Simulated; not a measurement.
# Alloy of AlAs and GaP (28 of 32 Al sites, 28 of 32 As sites exchanged), 64 atoms

Aim: relax the alloy cell and compare the gap by PBEsol.

Program: an electronic-structure code, PAW, plane waves. These are calculated values, not measurements.

## 1. Starting point

64 atoms (28 Ga, 4 Al, 28 P, 4 As); a = 10.934 Å, b = 10.934 Å, c = 10.934 Å, α = 90.00°, β = 90.00°, γ = 90.00°. All atoms were shaken off their sites by about 0.02 Å along each axis.

Steps to follow: (2) PBEsol cell relaxation at the single k point (¼, ¼, ¼), on 1 × NVIDIA GB300 Max-Q with 8 threads of Arm Neoverse-V2.

## 2. PBEsol relaxation of the cell and the positions

in.yaml

```yaml
crystal:
  lattice:
    - [10.933522, 0.000000, 0.000000]
    - [0.000000, 10.933522, 0.000000]
    - [0.000000, 0.000000, 10.933522]
  atoms:
    - { symbol: Ga, position: [0.001533, 0.999868, 0.003383] }
    - { symbol: Ga, position: [0.000622, 0.000179, 0.499271] }
    - { symbol: Ga, position: [0.001688, 0.499225, 0.000302] }
    - { symbol: Ga, position: [0.001041, 0.501257, 0.497200] }
    - { symbol: Ga, position: [0.502284, 0.501826, 0.999464] }
    - { symbol: Ga, position: [0.501066, 0.501973, 0.497587] }
    - { symbol: Ga, position: [0.251689, 0.250725, 0.997989] }
    - { symbol: Ga, position: [0.248167, 0.251342, 0.502276] }
    - { symbol: Ga, position: [0.247462, 0.748176, 0.002179] }
    - { symbol: Ga, position: [0.248795, 0.748797, 0.501817] }
    - { symbol: Ga, position: [0.750629, 0.252360, 0.999244] }
    - { symbol: Ga, position: [0.750702, 0.248511, 0.500624] }
    - { symbol: Ga, position: [0.751883, 0.752662, 0.000839] }
    - { symbol: Ga, position: [0.749335, 0.750922, 0.497453] }
    - { symbol: Ga, position: [0.253782, 0.998834, 0.249118] }
    - { symbol: Ga, position: [0.248027, 0.999819, 0.751345] }
    - { symbol: Ga, position: [0.249496, 0.501449, 0.247519] }
    - { symbol: Ga, position: [0.253522, 0.500460, 0.750370] }
    - { symbol: Ga, position: [0.753412, 0.996063, 0.250086] }
    - { symbol: Ga, position: [0.751345, 0.998176, 0.746421] }
    - { symbol: Ga, position: [0.752527, 0.496667, 0.252781] }
    - { symbol: Ga, position: [0.748215, 0.498926, 0.749220] }
    - { symbol: Ga, position: [0.999523, 0.751728, 0.250544] }
    - { symbol: Ga, position: [0.000806, 0.750850, 0.752411] }
    - { symbol: Ga, position: [0.499279, 0.248058, 0.250372] }
    - { symbol: Ga, position: [0.500337, 0.249834, 0.751382] }
    - { symbol: Ga, position: [0.503000, 0.752107, 0.250659] }
    - { symbol: Ga, position: [0.498352, 0.750595, 0.750907] }
    - { symbol: Al, position: [0.500514, 0.996558, 0.001090] }
    - { symbol: Al, position: [0.503393, 0.000494, 0.499116] }
    - { symbol: Al, position: [0.000450, 0.249659, 0.250184] }
    - { symbol: Al, position: [0.999449, 0.250509, 0.751154] }
    - { symbol: P, position: [0.124297, 0.127768, 0.125404] }
    - { symbol: P, position: [0.124717, 0.124829, 0.625670] }
    - { symbol: P, position: [0.123640, 0.622355, 0.124635] }
    - { symbol: P, position: [0.121353, 0.620970, 0.624793] }
    - { symbol: P, position: [0.622930, 0.122936, 0.125877] }
    - { symbol: P, position: [0.627228, 0.124652, 0.624286] }
    - { symbol: P, position: [0.626434, 0.627168, 0.126296] }
    - { symbol: P, position: [0.629722, 0.623924, 0.625228] }
    - { symbol: P, position: [0.372512, 0.376063, 0.126152] }
    - { symbol: P, position: [0.373485, 0.372584, 0.624875] }
    - { symbol: P, position: [0.377159, 0.875105, 0.124881] }
    - { symbol: P, position: [0.376215, 0.871935, 0.625696] }
    - { symbol: P, position: [0.874697, 0.374621, 0.126413] }
    - { symbol: P, position: [0.873103, 0.373816, 0.622950] }
    - { symbol: P, position: [0.877065, 0.875389, 0.123693] }
    - { symbol: P, position: [0.874919, 0.873720, 0.623875] }
    - { symbol: P, position: [0.378568, 0.123825, 0.371235] }
    - { symbol: P, position: [0.376321, 0.631742, 0.374552] }
    - { symbol: P, position: [0.374074, 0.623265, 0.873048] }
    - { symbol: P, position: [0.873921, 0.124915, 0.375715] }
    - { symbol: P, position: [0.873282, 0.629098, 0.376551] }
    - { symbol: P, position: [0.873856, 0.622098, 0.876856] }
    - { symbol: P, position: [0.124002, 0.372258, 0.878581] }
    - { symbol: P, position: [0.129578, 0.875170, 0.870232] }
    - { symbol: P, position: [0.627297, 0.377878, 0.373694] }
    - { symbol: P, position: [0.627708, 0.372578, 0.872012] }
    - { symbol: P, position: [0.628454, 0.873548, 0.373501] }
    - { symbol: P, position: [0.625016, 0.874331, 0.874489] }
    - { symbol: As, position: [0.377587, 0.124787, 0.878643] }
    - { symbol: As, position: [0.875518, 0.124845, 0.872573] }
    - { symbol: As, position: [0.124448, 0.371923, 0.374485] }
    - { symbol: As, position: [0.127471, 0.874972, 0.374352] }
  symmetry: { detect: false }
kpoints:
  mp_grid: { grid: [1, 1, 1], shift: [0.25, 0.25, 0.25] }
hamiltonian:
  xc: pbesol
scf:
  occupations: { method: fermi_dirac, width: 0.01 }
relax:
  f_tol: 0.03
  max_steps: 80
  escape_saddle: false
  adjacent_minimum: "off"
  cell: { fix: [shape] }
output:
  forces: true
  eigenvalues: true
  populations: true
```

Started as:

```console
$ dft run in.yaml --threads 8 --pin off --max-ram 118750MiB --runs-dir r --events-out ev --progress --plain --backend cuda --devices 0,
```

The program printed:

```text
Pseudopotentials: kind: paw
Functional definition: PBEsol
  exchange = pbesol_x
  correlation = pbesol_c
Crystal: 64 atoms, lattice volume = 1307.014 Å³
Basis set: ecut = 420 eV, 25533 PW (Γ), exchange–correlation on 150×150×150 points (8 copies of the dense FFT grid, shifted against one another)
Bands: 352, of which v1, the nominal top of the filled ones, is band 288 counted from 1 (287 counted from 0)
Symmetry: 1 space group operations
k-points: 1
Non-local potential: Ga, projectors of the file, l = 0: 2, l = 1: 2, l = 2: 3, l = 3: 1
Non-local potential: Al, projectors of the file, l = 0: 2, l = 1: 2, l = 2: 1
Non-local potential: P, projectors of the file, l = 0: 2, l = 1: 2, l = 2: 2
Non-local potential: As, projectors of the file, l = 0: 2, l = 1: 2, l = 2: 3, l = 3: 1
PAW form: soft (Blöchl's): semilocal exchange-correlation on the pseudo side does not see the compensation charge
PAW frozen core: Ga, regenerated for the run's functional, and the local potential with it (the file was generated under x = pbe(κ = 0.804, μ = 0.2195149727645171), c = pbe(β = 0.06672455060314922))
PAW frozen core: Al, regenerated for the run's functional, and the local potential with it (the file was generated under x = pbe(κ = 0.804, μ = 0.2195149727645171), c = pbe(β = 0.06672455060314922))
PAW frozen core: P, regenerated for the run's functional, and the local potential with it (the file was generated under x = pbe(κ = 0.804, μ = 0.2195149727645171), c = pbe(β = 0.06672455060314922))
PAW frozen core: As, regenerated for the run's functional, and the local potential with it (the file was generated under x = pbe(κ = 0.804, μ = 0.2195149727645171), c = pbe(β = 0.06672455060314922))
PAW one-centre angular grid: Ga, 590 points (default); XC on 64 Gauss nodes
PAW one-centre angular grid: Al, 110 points (default); XC on 64 Gauss nodes
PAW one-centre angular grid: P, 110 points (default); XC on 64 Gauss nodes
PAW one-centre angular grid: As, 590 points (default); XC on 64 Gauss nodes
Initial density: superposition of atomic densities (neutral atoms: chi_scale 0, normalization atom), corrected by the library's trained network
Initial wavefunctions: pseudopotential atomic-orbital guess
Functional: x = pbesol(κ = 0.804, μ = 0.12345679012345678), c = pbesol(β = 0.046)
SCF iter   1: F=—  HF=-146906.775851 eV  |F-HF|=—  |Δ(HF+E_count)|=         —  Δρ=4.91e-3  dr2=4.47e-1  ethr=1.77e-3  ⟨swp⟩=8.0  Hψ=1474  notcnv=0
preconditioner: auto → Resta (q_TF=auto, 2.380 Å⁻¹)  ε∞=4.1  [insulator: Δε(μ)=1.873 eV  Ē_g=13.499 eV  σ=0.010 eV  W_gap=1.00  n_scr=304 (ndim 8)  ℏωp=23.8 eV  f_vac=0.011  D(μ)=0.00/eV (n_scr^D=0)  ε∞_Penn≈4.1]
SCF iter   2: F=—  HF=-146906.600217 eV  |F-HF|=—  |Δ(HF+E_count)|=   1.76e-1  Δρ=2.38e-3  dr2=9.75e-2  ethr=7.75e-5  ⟨swp⟩=2.0  Hψ=480  notcnv=0  defer=60
SCF iter   3: F=—  HF=-146906.582712 eV  |F-HF|=—  |Δ(HF+E_count)|=   1.75e-2  Δρ=5.90e-4  dr2=5.47e-3  ethr=1.69e-5  ⟨swp⟩=4.0  Hψ=568  notcnv=0  defer=60
SCF iter   4: F=—  HF=-146906.585286 eV  |F-HF|=—  |Δ(HF+E_count)|=   2.57e-3  Δρ=3.72e-4  dr2=1.88e-3  ethr=9.50e-7  ⟨swp⟩=2.0  Hψ=584  notcnv=0  defer=60
SCF iter   5: F=—  HF=-146906.584753 eV  |F-HF|=—  |Δ(HF+E_count)|=   5.33e-4  Δρ=1.05e-4  dr2=1.59e-4  ethr=3.26e-7  ⟨swp⟩=2.0  Hψ=564  notcnv=0  defer=60
SCF iter   6: F=—  HF=-146906.582839 eV  |F-HF|=—  |Δ(HF+E_count)|=   1.91e-3  Δρ=2.92e-5  dr2=9.65e-6  ethr=2.76e-8  ⟨swp⟩=2.0  Hψ=420  notcnv=0  defer=60
SCF iter   7: F=—  HF=-146906.583550 eV  |F-HF|=—  |Δ(HF+E_count)|=   7.11e-4  Δρ=8.99e-6  dr2=1.52e-6  ethr=1.68e-9  ⟨swp⟩=2.0  Hψ=580  notcnv=0  defer=60
SCF iter   8: F=—  HF=-146906.583550 eV  |F-HF|=—  |Δ(HF+E_count)|=   7.11e-8  Δρ=3.04e-6  dr2=1.15e-7  ethr=2.64e-10  ⟨swp⟩=3.0  Hψ=582  notcnv=0  defer=60
SCF iter   9: F=-146906.583550 eV  HF=-146906.583550 eV  |F-HF|=1.61e-8  |Δ(HF+E_count)|=   8.75e-8  Δρ=1.45e-6  dr2=2.02e-8  ethr=1.74e-11  ⟨swp⟩=12.0  Hψ=1757  notcnv=0
SCF 1 converged in 9 iterations: F = -146906.583550 eV  dr2 = 2.02e-8
relax step   1: F+E_penalty+E_count = -146906.58355001 eV  Δ(F+E_penalty+E_count) = +0.000e0 eV  max|allowed force component| = 9.427e-1 eV/Å  Δτ_max = 0.0000 Å  P = +0.302 GPa  Ω = 1307.014 Å³  fix = [alpha, beta, gamma, b/a, c/a]  reactions: b/a -0.006, c/a +0.013 GPa; alpha +0.724, beta +0.653, gamma +0.618 GPa/rad  (9 SCF iters, dr2 threshold 1.00e-7 eV, accepted)
[... 13 lines left out ...]
relax step   2: F+E_penalty+E_count = -146907.31209730 eV  Δ(F+E_penalty+E_count) = -7.285e-1 eV  max|allowed force component| = 2.621e-1 eV/Å  Δτ_max = 0.0755 Å  P = +0.037 GPa  Ω = 1308.380 Å³  energy of the carried Pulay correction = -3.240e-4 eV  fix = [alpha, beta, gamma, b/a, c/a]  reactions: b/a +0.009, c/a -0.008 GPa; alpha +0.724, beta +0.707, gamma +0.686 GPa/rad  (6 SCF iters, dr2 thres [...]
[... 5 lines left out ...]
relax step   3: F+E_penalty+E_count = -146907.37396800 eV  Δ(F+E_penalty+E_count) = -6.187e-2 eV  max|allowed force component| = 3.097e-2 eV/Å  Δτ_max = 0.0393 Å  P = +0.001 GPa  Ω = 1308.669 Å³  energy of the carried Pulay correction = -3.923e-4 eV  fix = [alpha, beta, gamma, b/a, c/a]  reactions: b/a +0.007, c/a -0.004 GPa; alpha +0.731, beta +0.737, gamma +0.738 GPa/rad  (5 SCF iters, dr2 thres [...]
[... 10 lines left out ...]
relax step   4: F+E_penalty+E_count = -146907.37493307 eV  Δ(F+E_penalty+E_count) = -9.651e-4 eV  max|allowed force component| = 7.084e-3 eV/Å  Δτ_max = 0.0054 Å  P = +0.001 GPa  Ω = 1308.687 Å³  energy of the carried Pulay correction = -3.966e-4 eV  fix = [alpha, beta, gamma, b/a, c/a]  reactions: b/a +0.007, c/a -0.004 GPa; alpha +0.732, beta +0.729, gamma +0.728 GPa/rad  (6 SCF iters, dr2 thres [...]
[... 9 lines left out ...]
relax step   5: F+E_penalty+E_count = -146907.37493281 eV  Δ(F+E_penalty+E_count) = +2.612e-7 eV  max|allowed force component| = 7.089e-3 eV/Å  Δτ_max = 0.0000 Å  P = +0.001 GPa  Ω = 1308.687 Å³  fix = [alpha, beta, gamma, b/a, c/a]  reactions: b/a +0.007, c/a -0.004 GPa; alpha +0.733, beta +0.729, gamma +0.728 GPa/rad  stress off target by 1.47e-3 GPa on what of the cell is left free  SCF on the [...]
SCF converged after 5 iterations
Free energy (F): -146907.374933 eV
Harris-Foulkes:  -146907.374933 eV  (|F-HF|=5.24e-10)
Internal energy: -146907.374933 eV  (E = F + TS)
E sigma→0 (E₀):  -146907.374933 eV
Fermi energy:    7.695140 eV
--- Per-component energies (eV) ---
  E_band       = -2749.172714
  E_kinetic    = 5722.111587
  E_local      = -72776.295902  (includes V_loc(G=0)·N_el)
  E_nonlocal   = 10253.564302
  E_hartree    = 34321.324563
  E_xc         = -4104.444083
  E_vxc        = -3767.710027  (∫ρ·V_xc dr)
  E_paw        = -79096.317207  (= ΣΔE_a)
  E_vpaw       = -10823.487517  (= ΣTr[D̂ρ^β])
  E_aug_tail   = -0.003100  (compensation charges beyond the density's cutoff)
  E_ewald      = -41256.711432
  E_core_change = 29.396340  (= ΣΔE_core)
  E_smearing   = -0.000000  (= −TS)
  E_closure    = 0.000000  (closes the sum)
  Σ components = -146907.374933   (vs F -146907.374933, Δ=0.00e0)
--- Forces (eV/Å), atoms counted from 1 ---
  atom   1  Ga     0.00140022    -0.00292392    -0.00039856
  atom   2  Ga    -0.00408832     0.00221082    -0.00127485
  atom   3  Ga    -0.00514001    -0.00054333    -0.00204851
  atom   4  Ga    -0.00194897    -0.00122310     0.00215222
  atom   5  Ga    -0.00226900    -0.00212804     0.00112260
  atom   6  Ga     0.00383212    -0.00142154    -0.00062718
  atom   7  Ga     0.00122088     0.00240354    -0.00126560
  atom   8  Ga     0.00098007    -0.00303327    -0.00206181
  atom   9  Ga     0.00230278    -0.00062552    -0.00335183
  atom  10  Ga     0.00218366    -0.00233257    -0.00037219
  atom  11  Ga    -0.00002460    -0.00385908     0.00362709
  atom  12  Ga    -0.00026279     0.00214976    -0.00323098
  atom  13  Ga     0.00139077    -0.00253441    -0.00206477
  atom  14  Ga    -0.00052282    -0.00087943     0.00137500
  atom  15  Ga    -0.00300237     0.00292625     0.00079969
  atom  16  Ga     0.00216434    -0.00041156    -0.00364249
  atom  17  Ga     0.00395058     0.00153257     0.00156904
  atom  18  Ga    -0.00215773    -0.00196293     0.00105573
  atom  19  Ga    -0.00078127     0.00318293     0.00103087
  atom  20  Ga    -0.00165487    -0.00280706    -0.00049720
  atom  21  Ga    -0.00335106     0.00059019     0.00062508
  atom  22  Ga     0.00034304     0.00062779    -0.00126381
  atom  23  Ga    -0.00294903    -0.00122383    -0.00359569
  atom  24  Ga    -0.00257663    -0.00292221    -0.00134013
  atom  25  Ga     0.00277285     0.00013403     0.00007780
  atom  26  Ga     0.00173532    -0.00002768    -0.00354923
  atom  27  Ga     0.00280496    -0.00115770    -0.00027442
  atom  28  Ga     0.00300009    -0.00089323    -0.00403293
  atom  29  Al     0.00594052     0.00213559    -0.00169158
  atom  30  Al    -0.00332162    -0.00266766    -0.00095360
  atom  31  Al    -0.00236857    -0.00170729    -0.00052261
  atom  32  Al     0.00463573    -0.00183481    -0.00450503
  atom  33  P     -0.00206272    -0.00189784    -0.00026935
  atom  34  P     -0.00176189     0.00453464     0.00185368
  atom  35  P      0.00158391    -0.00004202     0.00371164
  atom  36  P     -0.00282065     0.00404525    -0.00213450
  atom  37  P      0.00052689    -0.00089967    -0.00141688
  atom  38  P      0.00225099    -0.00000838     0.00220088
  atom  39  P      0.00072669     0.00158641    -0.00154666
  atom  40  P     -0.00234621    -0.00026439    -0.00191287
  atom  41  P     -0.00067169     0.00091614    -0.00268541
  atom  42  P     -0.00112915     0.00347187     0.00055525
  atom  43  P     -0.00708907    -0.00221384     0.00543534
  atom  44  P      0.00073853     0.00233200     0.00352312
  atom  45  P      0.00354904     0.00060335     0.00012052
  atom  46  P      0.00019167    -0.00055567     0.00112465
  atom  47  P     -0.00136711    -0.00116277     0.00348778
  atom  48  P      0.00437427     0.00205411    -0.00145049
  atom  49  P      0.00163421    -0.00216309     0.00297513
  atom  50  P     -0.00290679     0.00351449    -0.00130020
  atom  51  P      0.00056511     0.00004495     0.00367763
  atom  52  P      0.00329529    -0.00519520     0.00012646
  atom  53  P      0.00347538    -0.00219032    -0.00164017
  atom  54  P      0.00366631     0.00444443     0.00045635
  atom  55  P      0.00386254     0.00029659     0.00093243
  atom  56  P     -0.00283274     0.00218712     0.00296594
  atom  57  P     -0.00148432     0.00047646     0.00309752
  atom  58  P      0.00161864    -0.00069899    -0.00003477
  atom  59  P     -0.00022133     0.00007603     0.00066045
  atom  60  P     -0.00602068     0.00422619     0.00238559
  atom  61  As    -0.00437852    -0.00278224     0.00387380
  atom  62  As    -0.00370310     0.00669763     0.00070024
  atom  63  As    -0.00112444    -0.00028991     0.00026172
  atom  64  As     0.00562219     0.00008209    -0.00060578
  max |Σ_I F_I| component: 1.26e-6 eV/Å
--- Stress (GPa, compression-positive) ---
       -0.001810      -0.728317      -0.729054
       -0.728317       0.008753      -0.732621
       -0.729054      -0.732621      -0.002546
  P = ⅓ Tr σ = 0.0015 GPa (0.015 kbar)
--- Band table (eV) ---
  k-point 0: bands = [... 276 lower levels ..., "5.8263", "5.8307", "5.8631", "5.8804", "5.9037", "6.0021", "6.0069", "6.2549", "6.2712", "6.3173", "6.7337", "6.7381", "8.6474", "8.6887", "8.7043", "8.7577", "9.1520", "9.1619", "9.1847", "9.3532", "9.4035", "9.4471", "9.4747", "9.5415", ... 52 higher levels ...]
--- Relaxed structure (4 steps of the walk, 4 accepted, 1 SCFs on fresh bases) ---
  F+E_penalty+E_count = -146907.37493281 eV   max|allowed force component| = 7.089e-3 eV/Å   (the final SCF, on the basis selected at the relaxed cell)
  cell:  # Å, volume = 1308.6866 Å³
    - [10.938183894075236, 7.918726116507228e-143, -2.7957133181801716e-143]
    - [7.918726116507228e-143, 10.938183894075236, -7.789788741295723e-143]
    - [-2.7957133181801716e-143, -7.789788741295723e-143, 10.938183894075236]
  atoms:
    - { symbol: Ga, position: [0.003968750944281455, 0.9956830672776533, 0.0025731259887229276] }
    - { symbol: Ga, position: [-0.0028683529885319115, 0.002522306222267393, 0.5027945237344089] }
[... 62 atoms left out ...]
--- Löwdin populations: 64 sites ---
  site symbol       q [e]
     0     Ga     12.9721
     1     Ga     12.9730
     2     Ga     12.9738
     3     Ga     12.9724
     4     Ga     12.9757
     5     Ga     12.9759
     6     Ga     12.9688
     7     Ga     12.9702
     8     Ga     12.9728
     9     Ga     12.9729
    10     Ga     12.9708
    11     Ga     12.9714
    12     Ga     12.9763
    13     Ga     12.9758
    14     Ga     12.9717
    15     Ga     12.9680
    16     Ga     12.9722
    17     Ga     12.9740
    18     Ga     12.9747
    19     Ga     12.9693
    20     Ga     12.9769
    21     Ga     12.9756
    22     Ga     12.9730
    23     Ga     12.9764
    24     Ga     12.9733
    25     Ga     12.9725
    26     Ga     12.9763
    27     Ga     12.9766
    28     Al      2.6273
    29     Al      2.6283
    30     Al      2.6247
    31     Al      2.6278
    32      P      5.0591
    33      P      5.0589
    34      P      4.9720
    35      P      4.9721
    36      P      5.0621
    37      P      5.0612
    38      P      4.9736
    39      P      4.9738
    40      P      4.9717
    41      P      4.9716
    42      P      5.0623
    43      P      5.0596
    44      P      5.0607
    45      P      5.0620
    46      P      4.9715
    47      P      4.9714
    48      P      5.0597
    49      P      4.9715
    50      P      4.9726
    51      P      5.0610
    52      P      4.9708
    53      P      4.9722
    54      P      5.0615
    55      P      4.9702
    56      P      4.9726
    57      P      4.9711
    58      P      5.0615
    59      P      5.0614
    60     As     15.0910
    61     As     15.0915
    62     As     15.0913
    63     As     15.0025
  spilling = 0.002767 (of n_electrons = 576.000000)
```

Run time: 12 s. Hardware: 1 × NVIDIA GB300 Max-Q with 8 threads of Arm Neoverse-V2, shared host; peak host memory 2.1 GiB.

Recorded steps of the relaxation (solves on a freshly chosen basis count as rows, and their energies jump a little):

```csv
accepted step,energy change (eV),largest force component (eV/Å),SCF cycles,pressure (GPa)
1,0.000,0.943,9,0.30
2,-0.728,0.262,6,0.04
3,-0.790,0.031,5,0.00
4,-0.791,0.007,6,0.00
5,-0.791,0.007,5,0.00
```

Largest shifts, less the median shift:

```
atom  shift (Å)      dx      dy      dz
 Ga8      0.087   0.074  -0.046   0.003
 P50      0.082   0.017  -0.079   0.007
Ga26      0.076   0.047   0.038  -0.046
Ga23      0.076  -0.019  -0.063  -0.037
Al32      0.074   0.047   0.030  -0.048
 Ga7      0.072  -0.038   0.034   0.051
 P56      0.072  -0.040  -0.031   0.051
 Ga4      0.072  -0.032   0.026   0.058
```

|  | before | after | change |
| --- | --- | --- | --- |
| a (Å) | 10.934 | 10.938 | +0.04 % |
| b (Å) | 10.934 | 10.938 | +0.04 % |
| c (Å) | 10.934 | 10.938 | +0.04 % |
| volume (Å³/atom) | 20.422 | 20.448 | +0.13 % |

Bond lengths by pair after relaxation (within a distance cut, which drops stretched bonds):

```csv
pair,count,mean (Å),spread (Å),least,most
Al–As,3,2.433,0.000,2.432,2.433
Al–P,13,2.364,0.004,2.359,2.374
As–Ga,13,2.429,0.001,2.426,2.431
Ga–P,99,2.359,0.005,2.351,2.370
```

At the single k point (¼, ¼, ¼) the filled levels end at 6.738 eV and the empty ones begin at 8.647 eV, a spacing of 1.91 eV.

## 3. What came out

| level | time | top filled to lowest empty (eV) |
| --- | --- | --- |
| PBEsol, relaxation | 12 s (GPU) | 1.91 |

| quantity | value |
| --- | --- |
| relaxation | 5 recorded steps, 0.79 eV gained |
| largest shift | 0.09 Å (Ga8) |
| relaxed cell | a = 10.938 Å, b = 10.938 Å, c = 10.938 Å, α = 90.00°, β = 90.00°, γ = 90.00° |
| mean bonds | Al–As 2.433, Al–P 2.364, As–Ga 2.429, Ga–P 2.359 Å |

The relaxation lowers the energy by 0.79 eV; the largest shift is 0.09 Å (Ga8), while the volume changes by +0.1 %. The mean lengths of the listed bonds run from Ga–P 2.36 Å to Al–As 2.43 Å. No spin–orbit coupling is included; with elements this heavy it would shift the edges. With one k point the spacing samples only the states that fold onto it, so it can exceed the gap over the zone.
